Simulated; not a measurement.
# WS2F: the cost of one run

Computed with an electronic-structure code (DFT PBE+D3(BJ), scalar-relativistic, plane waves, PAW, unless a step's input says otherwise).

29 further runs of the same task are left out: 29 set aside as unsound or not needed. Runs told in other sessions of the task aren't counted.

## 1. Starting point

Symmetry: Cm, No. 8, monoclinic system. The conventional cell has a = 5.488 Å, b = 3.169 Å, c = 20.186 Å, α = 90.00°, β = 90.00°, γ = 90.00°. W (site symmetry m) is surrounded by 6 S at 2.43 Å. S (site symmetry m) has 1 F at 1.39 Å and 3 W at 2.43 Å in its first shell of neighbours. S (site symmetry m) has 3 W at 2.43 Å in its first shell of neighbours. Around F (site symmetry m) lie 1 S at 1.39 Å.

Structure file:

```
W S F
1.0
     3.16868    0.00000    0.00000
    -1.58434    2.74415    0.00000
     0.00000    0.00000   20.18573
W S F
1 2 1
Cartesian
  0.0000 0.0000 5.5929
  0.0000 1.8294 7.1857
  1.5843 0.9147 4.0000
  0.5281 1.5245 8.4357
```

This is the geometry of the first run shown, built on a cell relaxed beforehand with the same method.

## 2. The scan

Atoms count from 1 in the order of the input.

F is moved along a line over the surface and along the normal, above a rigid substrate.

First coordinate, position of F4 along the long diagonal of the hexagonal surface cell, from above S2: 9 values from 0.00 to 4.88 Å, periodic. Second coordinate, height of F4 above the plane of S2: 8 values from −0.30 to 3.37 Å.

Nothing else is relaxed. Points are written as (first, second).

## 3. Grid point (0.61 Å, 1.25 Å)

A dipole layer in the vacuum cancels the field that periodic copies would set up if the slab's two faces differ.

Input file input.yaml:

```yaml
crystal:
  lattice:
    - [3.1686762138, 0.0, 0.0]
    - [-1.5843381069, 2.7441540975, 0.0]
    - [0.0, 0.0, 20.185733889]
  atoms:
    - { symbol: W, position: [0.0, 0.0, 0.2770702802] }
    - { symbol: S, position: [0.3333333333, 0.6666666667, 0.3559808094] }
    - { symbol: S, position: [0.6666666667, 0.3333333333, 0.1981597509] }
    - { symbol: F, position: [0.4444444444, 0.5555555556, 0.4179057316], spin: 1.0 }
basis:
  ecutwfc: 420
kpoints:
  mp_grid: { grid: [9, 9, 1] }
hamiltonian:
  xc: pbe
  pseudopotentials: { kind: paw, paw: { folder: soft_1 } }
  dispersion: d3bj
scf:
  occupations: { method: gaussian, width: 0.1 }
output:
  forces: true
  eigenvalues: true
  populations: true
magnetization:
  spin_polarized: true
efield:
  axis: 3
  dipole_correction: true
  ramp_width: 0.04
```

Launch:

```sh
$ dft run input.yaml --threads 1 --pin off --max-ram 3072MiB --backend cpu --events-out ev --progress --plain --runs-dir out
```

Q: Estimate wall time and peak memory on 1 thread of Arm Neoverse N1, shared host.

About 51 s, with a peak of 0.46 GiB.
